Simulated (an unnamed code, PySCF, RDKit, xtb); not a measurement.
# Which structure has the formula BGeH3F2?, part 2 of 2

Given the formula BGeH3F2 and nothing else, which arrangement of the atoms is the most stable in the gas at 298.15 K, and what are its properties?

xtb, the unnamed code and PySCF; isolated molecules.

## 11. Putting it together

Energies in kcal/mol from c025a; G adds the thermal terms to the CCSD(T)/def2-TZVP energy.

| label | SMILES | spin | r2SCAN-D4/def2-SVP, relaxed | HF/def2-TZVP | MP2/def2-TZVP | CCSD(T)/def2-TZVP | G | share at equilibrium | T1 |
| --- | --- | --- | --- | --- | --- | --- | --- | --- | --- |
| c025a | F[B](F)[GeH3] | singlet | 0.0 | 0.0 | 0.0 | 0.0 | 0.0 | 100.0 % | 0.013 |
| c079a | F[BH][GeH2][F] | singlet | 31.6 | 26.1 | 27.6 | 27.8 | 28.9 | < 0.1 % | 0.013 |
| c147a | [F][BH]1[F][GeH2]1 ‡ | singlet | 32.5 | 42.0 | 37.1 | 36.6 | 37.7 | < 0.1 % | 0.014 |

‡ marks the bonded skeleton alone, with all bonds drawn single: no Lewis structure was assigned that passes a check against the bond lengths.

Lowest found: c025a, `F[B](F)[GeH3]`, a singlet of point group Cs. Bond lengths: B1–F2 1.323 Å, B1–F3 1.322 Å, B1–Ge4 2.070 Å, Ge4–H5 1.536 Å, Ge4–H6 1.533 Å, Ge4–H7 1.536 Å. Angles: F2–B1–F3 116.6°, F2–B1–Ge4 120.9°, F3–B1–Ge4 122.4°, B1–Ge4–H5 110.0°, B1–Ge4–H6 111.7°, B1–Ge4–H7 109.9°, H5–Ge4–H6 108.9°, H5–Ge4–H7 107.4°, H6–Ge4–H7 108.8°.

```xyz
7

B    -1.1374   -1.2955    1.2737
F    -2.2984   -1.6233    0.7312
F    -0.6688   -2.1069    2.2060
Ge   -0.1252    0.4072    0.6738
H    -1.0102    1.6450    0.8831
H     1.1823    0.5944    1.4527
H     0.1984    0.3226   -0.8254
```

## 12. Density, orbitals and dipole (PBE0/def2-TZVPD)

The input, input.yaml:

```yaml
crystal:
  periodic: [false, false, false]
  atoms:
    - {symbol: B, position_ang: [-1.137447, -1.295521, 1.273730]}
    - {symbol: F, position_ang: [-2.298402, -1.623286, 0.731187]}
    - {symbol: F, position_ang: [-0.668836, -2.106948, 2.205966]}
    - {symbol: Ge, position_ang: [-0.125241, 0.407246, 0.673775]}
    - {symbol: H, position_ang: [-1.010242, 1.645031, 0.883063]}
    - {symbol: H, position_ang: [1.182268, 0.594409, 1.452725]}
    - {symbol: H, position_ang: [0.198405, 0.322626, -0.825424]}
basis:
  gaussian: {orbitals: def2-TZVPD}
hamiltonian: {xc: {name: PBE0}}
output: {forces: true, orbitals: {seedname: orbitals}}
```

Launch:

```bash
dft run input.yaml --threads 2 --pin off --max-ram 4350MiB --events-out events.jsonl --progress --plain --runs-dir runs
```

Standard output, cut to the lines that bear on the results:

```text
Warning: RAYON_NUM_THREADS=2 ignored (pool sized by the plan → 2); use --threads N
Functional definition: PBE0
  name "PBE0"
[...]
1138 factors; their error is unknown
[...]
mean field -62669.41432061 eV, -2303.0584974277 hartree, gradient 1.6e-5 eV, S^2 0.000000; 0 other end points of the search recorded, 0 dependent functions left out
[...]
reference -62669.41436122 eV, -2303.0584989202 hartree; 29, 29 occupied and 169, 169 virtual orbitals, 1138 factors
Total energy: -62669.41436122 eV, -2303.0584989202 hartree
Atom 0 at    -1.137447    -1.295521     1.273730 Å, force    -0.124787    -0.195662     0.062407 eV/Å
Atom 1 at    -2.298402    -1.623286     0.731187 Å, force     0.167006     0.020860     0.098122 eV/Å
Atom 2 at    -0.668836    -2.106948     2.205966 Å, force    -0.089227     0.100123    -0.136200 eV/Å
Atom 3 at    -0.125241     0.407246     0.673775 Å, force     0.064471     0.127688    -0.053615 eV/Å
Atom 4 at    -1.010242     1.645031     0.883063 Å, force    -0.023845    -0.004854     0.021535 eV/Å
Atom 5 at     1.182268     0.594409     1.452725 Å, force     0.007225    -0.017675     0.019134 eV/Å
Atom 6 at     0.198405     0.322626    -0.825424 Å, force    -0.000842    -0.030479    -0.011383 eV/Å
Dipole moment:     0.091989     0.145624    -0.047143 e Å
```

Run time: 5.4 s. Hardware: 2 threads of AMD EPYC 7R43 (Zen 3), shared host.

## 13. Frequencies after a tight-binding relaxation (GFN2-xTB)

The input, start.xyz:

```xyz
7
c025a
B     -1.137447    -1.295521     1.273730
F     -2.298402    -1.623286     0.731187
F     -0.668836    -2.106948     2.205966
Ge    -0.125241     0.407246     0.673775
H     -1.010242     1.645031     0.883063
H      1.182268     0.594409     1.452725
H      0.198405     0.322626    -0.825424
```

Launch:

```bash
xtb start.xyz --gfn 2 --ohess tight
```

Standard output, cut to the lines that bear on the results:

```text
* xtb version 6.7.1
[...]
          :  # basis functions                  25          :
[...]
          :  # electrons                        24          :
[...]
          :  Hamiltonian                  GFN2-xTB          :
[...]
          :  net charge                          0          :
          :  unpaired electrons                  0          :
[...]
   *** convergence criteria satisfied after 13 iterations ***
[...]
   *** GEOMETRY OPTIMIZATION CONVERGED AFTER 9 ITERATIONS ***
[...]
   *** convergence criteria satisfied after 3 iterations ***
[...]
         ::                     SUMMARY                     ::
         :::::::::::::::::::::::::::::::::::::::::::::::::::::
         :: total energy             -14.236430600172 Eh    ::
         :: gradient norm              0.000228273202 Eh/a0 ::
         :: HOMO-LUMO gap              4.414100304415 eV    ::
         ::.................................................::
         :: SCC energy               -14.295114546995 Eh    ::
         :: -> isotropic ES            0.047283960108 Eh    ::
         :: -> anisotropic ES         -0.000558431739 Eh    ::
         :: -> anisotropic XC         -0.003048181258 Eh    ::
         :: -> dispersion             -0.002673025260 Eh    ::
         :: repulsion energy           0.058683946823 Eh    ::
         :: add. restraining           0.000000000000 Eh    ::
         :: total charge               0.000000000000 e     ::
         :::::::::::::::::::::::::::::::::::::::::::::::::::::
[...]
        12        2.0000           -0.4337648             -11.8033 (HOMO)
        13                         -0.2715498              -7.3892 (LUMO)
[...]
     #   Z          covCN         q      C6AA      α(0)
     1   5 B        2.397     0.492    18.853     8.026
     2   9 F        0.724    -0.248    11.748     4.048
     3   9 F        0.724    -0.247    11.738     4.046
     4  32 Ge       3.776     0.009   171.693    23.519
     5   1 H        0.940    -0.002     3.083     2.745
     6   1 H        0.940    -0.002     3.094     2.750
     7   1 H        0.940    -0.002     3.086     2.746
[...]
          | TOTAL ENERGY              -14.236430600172 Eh   |
          | TOTAL ENTHALPY            -14.198240977550 Eh   |
          | TOTAL FREE ENERGY         -14.236826178573 Eh   |
          | GRADIENT NORM               0.000228299638 Eh/α |
[...]
```

## 14. Electronic excitations (TD-CAM-B3LYP/def2-SVPD)

An in-house driver calls PySCF's response routines at TD-CAM-B3LYP/def2-SVPD; it has no typed input.

Standard output:

```text
coarse grid: 30616 points
cycle   1  E = -2303.0059275700  dE = -3.687e-01  |g| = 6.968e-01  |ddm| = 2.967e+00
cycle   2  E = -2302.9774016900  dE =  2.853e-02  |g| = 8.672e-01  |ddm| = 1.123e+00
cycle   3  E = -2303.0854910318  dE = -1.081e-01  |g| = 5.223e-02  |ddm| = 5.911e-01
cycle   4  E = -2303.0858585488  dE = -3.675e-04  |g| = 2.434e-02  |ddm| = 7.626e-02
cycle   5  E = -2303.0859337910  dE = -7.524e-05  |g| = 4.275e-03  |ddm| = 2.259e-02
cycle   6  E = -2303.0859371729  dE = -3.382e-06  |g| = 5.495e-04  |ddm| = 7.068e-03
final grid: 63576 points
cycle   7  E = -2303.0859012254  dE = -1.206e-07  |g| = 3.376e-04  |ddm| = 2.208e-03
cycle   8  E = -2303.0859012420  dE = -1.662e-08  |g| = 2.721e-04  |ddm| = 9.071e-04
cycle   9  E = -2303.0859012529  dE = -1.087e-08  |g| = 4.072e-05  |ddm| = 3.006e-04
cycle  10  E = -2303.0859012532  dE = -3.010e-10  |g| = 1.029e-05  |ddm| = 5.992e-05
converged SCF energy = -2303.0859012532

Static polarisability (au): isotropic 46.986, principal 42.883 46.203 51.873

Singlet excitations
state   eV       nm        f      main configurations
  1   6.6925    185.3   0.03631   H->L 0.96
  2   7.8343    158.3   0.00928   H-1->L 0.95
  3   8.0613    153.8   0.00950   H->L+1 0.52, H-2->L 0.43
  4   8.1955    151.3   0.18372   H-2->L 0.48, H->L+1 0.45
  5   8.7288    142.0   0.00028   H->L+3 0.76
  6   8.9016    139.3   0.17425   H-1->L+1 0.84
  7   8.9251    138.9   0.21475   H-2->L+1 0.91
  8   9.3726    132.3   0.02499   H-2->L+3 0.76, H-2->L+4 0.09

Triplet excitations (Tamm-Dancoff, eV): 5.4544 7.2018 7.4686
```

The roots found:

| excited state | energy (eV) | strength |
| --- | --- | --- |
| 1 | 6.692 | 0.0363 |
| 2 | 7.834 | 0.0093 |
| 3 | 8.061 | 0.0095 |
| 4 | 8.195 | 0.1837 |
| 5 | 8.729 | 0.0003 |
| 6 | 8.902 | 0.1742 |
| 7 | 8.925 | 0.2147 |
| 8 | 9.373 | 0.0250 |

## 15. NMR shieldings (GIAO PBE0/pcSseg-1)

An in-house driver calls PySCF's response routines at GIAO PBE0/pcSseg-1; it has no typed input.

Standard output:

```text
coarse grid: 30616 points
cycle   1  E = -2302.6347200580  dE = -4.232e-01  |g| = 1.003e+00  |ddm| = 2.422e+00
cycle   2  E = -2302.5564226639  dE =  7.830e-02  |g| = 1.202e+00  |ddm| = 9.277e-01
cycle   3  E = -2302.7197426206  dE = -1.633e-01  |g| = 1.407e-01  |ddm| = 6.166e-01
cycle   4  E = -2302.7223083784  dE = -2.566e-03  |g| = 4.714e-02  |ddm| = 7.754e-02
cycle   5  E = -2302.7225104018  dE = -2.020e-04  |g| = 4.047e-03  |ddm| = 2.468e-02
cycle   6  E = -2302.7225131163  dE = -2.714e-06  |g| = 6.729e-04  |ddm| = 4.867e-03
final grid: 63576 points
cycle   7  E = -2302.7224910425  dE = -5.176e-08  |g| = 7.518e-04  |ddm| = 1.532e-03
cycle   8  E = -2302.7224910316  dE =  1.089e-08  |g| = 9.603e-04  |ddm| = 1.201e-03
cycle   9  E = -2302.7224911253  dE = -9.368e-08  |g| = 5.938e-05  |ddm| = 5.300e-04
cycle  10  E = -2302.7224911262  dE = -9.013e-10  |g| = 1.870e-05  |ddm| = 7.448e-05
converged SCF energy = -2302.7224911262

GIAO shielding tensors (ppm)
atom      isotropic    diamagn.    paramagn.     s11        s22        s33       span
  0 B       68.059     193.636    -125.577     39.375     80.094     84.707     45.332
  1 F      186.284     468.074    -281.790    -37.499    263.492    332.857    370.356
  2 F      183.668     467.043    -283.375    -39.719    263.379    327.343    367.062
  3 Ge    1697.505    2759.151   -1061.646   1662.413   1678.146   1751.955     89.543
  4 H       27.818      28.731      -0.914     21.941     22.601     38.912     16.971
  5 H       27.925      29.094      -1.170     21.737     22.727     39.311     17.574
  6 H       27.814      29.566      -1.752     21.956     22.588     38.898     16.943
```

Isotropic shieldings, averaged over atoms that the bond graph makes equivalent (absolute, not shifts):

| atoms | shielding (ppm) |
| --- | --- |
| B1 | 68.1 |
| F2, F3 | 185.0 |
| Ge4 | 1697.5 |
| H5, H6, H7 | 27.85 |

## 16. The cation at the same geometry (PBE0/def2-TZVPD)

Changes to input.yaml since step 12:

```diff
@@ -1 +1,4 @@
+basis:
+  gaussian:
+    orbitals: def2-TZVPD
 crystal:
@@ -10,5 +13,7 @@
     - {symbol: H, position_ang: [0.198405, 0.322626, -0.825424]}
-basis:
-  gaussian: {orbitals: def2-TZVPD}
-hamiltonian: {xc: {name: PBE0}}
-output: {forces: true, orbitals: {seedname: orbitals}}
+total_charge: 1
+magnetization:
+  spin_polarized: true
+  initial_magnetization: 1
+hamiltonian:
+  xc: {name: PBE0}
```

Launch:

```bash
dft run input.yaml --threads 2 --pin off --max-ram 4350MiB --events-out events.jsonl --progress --plain --runs-dir runs
```

Standard output:

```text
Warning: RAYON_NUM_THREADS=2 ignored (pool sized by the plan → 2); use --threads N
[... 2 set-up lines as earlier in the session ...]
  parameter a = 0.25
  parameter kappa = 0.804
  parameter beta = 0.06672455060314922
  exchange = (1 - a)*pbe_x(kappa = kappa, mu = beta*pi^2/3) + a*exact_x
  correlation = pbe_c(beta = beta)
1138 factors; their error is unknown
mean field evaluation 1: about -62646.6153 eV, gradient 5.9e1 eV
mean field evaluation 2: about -62605.9770 eV, gradient 1.2e2 eV
mean field evaluation 4: about -62656.7443 eV, gradient 5.8e0 eV
mean field evaluation 8: about -62657.2201 eV, gradient 4.3e0 eV
mean field evaluation 16: about -62658.0495 eV, gradient 1.8e-2 eV
mean field evaluation 32: about -62657.8881 eV, gradient 1.2e0 eV
mean field -62658.04949057 eV, -2302.6408476270 hartree, gradient 1.9e-5 eV, S^2 0.753465; 4 other end points of the search recorded, 0 dependent functions left out
reference -62658.04952696 eV, -2302.6408489645 hartree; 29, 28 occupied and 169, 170 virtual orbitals, 1138 factors
Total energy: -62658.04952696 eV, -2302.6408489645 hartree
```

It took 17 s on 2 threads of AMD EPYC 7R43 (Zen 3), shared host; peak memory 0.6 GiB.

Difference from the parent: 11.36 eV.

## 17. The anion at the same geometry (PBE0/def2-TZVPD)

Changes to input.yaml since step 16:

```diff
@@ -13,3 +13,3 @@
     - {symbol: H, position_ang: [0.198405, 0.322626, -0.825424]}
-total_charge: 1
+total_charge: -1
 magnetization:
@@ -19 +19,3 @@
   xc: {name: PBE0}
+scf:
+  lower_state_search: off
```

Launch:

```bash
dft run input.yaml --threads 2 --pin off --max-ram 4350MiB --events-out events.jsonl --progress --plain --runs-dir runs
```

Standard output, cut to the lines that bear on the results:

```text
Warning: RAYON_NUM_THREADS=2 ignored (pool sized by the plan → 2); use --threads N
[... 2 set-up lines as earlier in the session ...]
[...]
1138 factors; their error is unknown
[...]
mean field -62668.68823568 eV, -2303.0318142985 hartree, gradient 2.6e-6 eV, S^2 0.751981; 0 other end points of the search recorded, 0 dependent functions left out
reference -62668.68827328 eV, -2303.0318156805 hartree; 30, 29 occupied and 168, 169 virtual orbitals, 1138 factors
Total energy: -62668.68827328 eV, -2303.0318156805 hartree
Checks for a lower state left out: stability, starts, cluster_reference, orbital_swaps, neighbouring_geometries, increment
```

Run time: 12 s. Hardware: 2 threads of AMD EPYC 7R43 (Zen 3), shared host; peak memory 0.6 GiB.

Parent less the species with the added electron: -0.73 eV. The extra electron isn't bound at this geometry, so the number measures the basis, not the molecule.

## 18. The triplet at the same geometry (PBE0/def2-TZVPD)

The input, input.yaml:

```yaml
crystal:
  periodic: [false, false, false]
  atoms:
    - symbol: B
      position_ang: [-1.137447, -1.295521, 1.273730]
    - symbol: F
      position_ang: [-2.298402, -1.623286, 0.731187]
    - symbol: F
      position_ang: [-0.668836, -2.106948, 2.205966]
    - symbol: Ge
      position_ang: [-0.125241, 0.407246, 0.673775]
    - symbol: H
      position_ang: [-1.010242, 1.645031, 0.883063]
    - symbol: H
      position_ang: [1.182268, 0.594409, 1.452725]
    - symbol: H
      position_ang: [0.198405, 0.322626, -0.825424]
basis:
  gaussian:
    orbitals: def2-TZVPD
magnetization:
  spin_polarized: true
  initial_magnetization: 2
hamiltonian:
  xc: {name: PBE0}
```

Launch:

```bash
dft run input.yaml --threads 2 --pin off --max-ram 4350MiB --events-out events.jsonl --progress --plain --runs-dir runs
```

Standard output, cut to the lines that bear on the results:

```text
Warning: RAYON_NUM_THREADS=2 ignored (pool sized by the plan → 2); use --threads N
[... 7 set-up lines as earlier in the session ...]
1138 factors; their error is unknown
mean field evaluation 1: about -62661.8036 eV, gradient 2.8e1 eV
mean field evaluation 2: about -62658.8876 eV, gradient 4.2e1 eV
mean field evaluation 4: about -62663.8244 eV, gradient 1.4e0 eV
mean field evaluation 8: about -62663.8326 eV, gradient 7.8e-2 eV
mean field evaluation 16: about -62664.0811 eV, gradient 3.2e-4 eV
mean field -62664.08114160 eV, -2302.8625067142 hartree, gradient 2.1e-5 eV, S^2 2.005235; 0 other end points of the search recorded, 0 dependent functions left out
reference -62664.08118703 eV, -2302.8625083835 hartree; 30, 28 occupied and 168, 170 virtual orbitals, 1138 factors
Total energy: -62664.08118703 eV, -2302.8625083835 hartree
```

It took 8.1 s on 2 threads of AMD EPYC 7R43 (Zen 3), shared host; peak memory 0.61 GiB.

It lies 5.33 eV above the singlet.

## 19. Stability of the closed-shell solution (PBE0/def2-SVP)

The input, calc.py:

```python
from pyscf import gto, dft

mol = gto.M(
    atom=[
    ('B', (-1.137447, -1.295521, 1.273730)),
    ('F', (-2.298402, -1.623286, 0.731187)),
    ('F', (-0.668836, -2.106948, 2.205966)),
    ('Ge', (-0.125241, 0.407246, 0.673775)),
    ('H', (-1.010242, 1.645031, 0.883063)),
    ('H', (1.182268, 0.594409, 1.452725)),
    ('H', (0.198405, 0.322626, -0.825424)),
],
    basis='def2-svp',
    max_memory=3100,
    verbose=3,
)

ks = dft.RKS(mol, xc='pbe0')
ks = ks.density_fit(auxbasis='def2-universal-jkfit')
ks.max_cycle = 100
ks.grids.level = 3
ks.kernel()
if not ks.converged:
    ks = ks.newton().run(ks.mo_coeff, ks.mo_occ)

energy = ks.e_tot
print('E = %.10f Eh' % energy)
mo_i, mo_e, stable_i, stable_e = ks.stability(internal=True, external=True, return_status=True)
print('stable: internal', stable_i, 'external', stable_e)
```

Launch:

```bash
OMP_NUM_THREADS=2 python calc.py
```

Standard output:

```text
converged SCF energy = -2302.52290499898
E = -2302.5229049990 Eh
<class 'pyscf.df.df_jk.DFRKS'> wavefunction is stable in the internal stability analysis
<class 'pyscf.df.df_jk.DFRKS'> wavefunction is stable in the real -> complex stability analysis
<class 'pyscf.df.df_jk.DFRKS'> wavefunction is stable in the RHF/RKS -> UHF/UKS stability analysis
stable: internal True external True
```

## 20. Results

This closing draws on all 2 parts.

| quantity | value |
| --- | --- |
| lowest structure found | F[B](F)[GeH3], singlet, Cs |
| next finalist | F[BH][GeH2][F], singlet, 28.9 kcal/mol higher in G |
| share at equilibrium, among the finalists | 100.0 % |
| funnel | 14 starts, 12 minima at GFN2-xTB, 11 screening runs, 3 relaxed, 3 ranked |
| harmonic wavenumbers, lowest and highest (r2SCAN-D4/def2-SVP) | 14 and 2171 cm⁻¹ |
| rotational constants, same geometry | 0.3102, 0.07896, 0.06442 cm⁻¹ |
| dipole moment (PBE0/def2-TZVPD) | 0.86 D |
| HOMO energy (PBE0/def2-TZVPD) | -9.07 eV |
| LUMO energy (PBE0/def2-TZVPD) | -1.09 eV |
| HOMO–LUMO gap (PBE0/def2-TZVPD) | 7.98 eV |
| lowest excitation (TD-CAM-B3LYP/def2-SVPD) | 6.69 eV (f = 0.036) |
| strongest of the states computed, same level | 8.93 eV (f = 0.215) |
| lowest triplet excitation, same level, Tamm-Dancoff | 5.45 eV |
| vertical ionisation energy | 11.36 eV |
| vertical electron affinity | -0.73 eV (unbound: the value depends on the basis) |
| vertical triplet less singlet | +5.33 eV |

In words: `F[B](F)[GeH3]` comes out lowest. Among the finalists first place is clear (28.9 kcal/mol); structures outside the list aren't covered. r2SCAN-D4/def2-SVP, relaxed, HF/def2-TZVP and MP2/def2-TZVP already put its bonding pattern lowest among the structures in one piece. The search is not exhaustive (a finite list of starts, one conformer a finalist), so a lower isomer can't be ruled out. Patterns outside the rules of the enumeration were met only by chance. The lowest isomer need not be the one that is made and kept in a bottle, which depends on barriers.
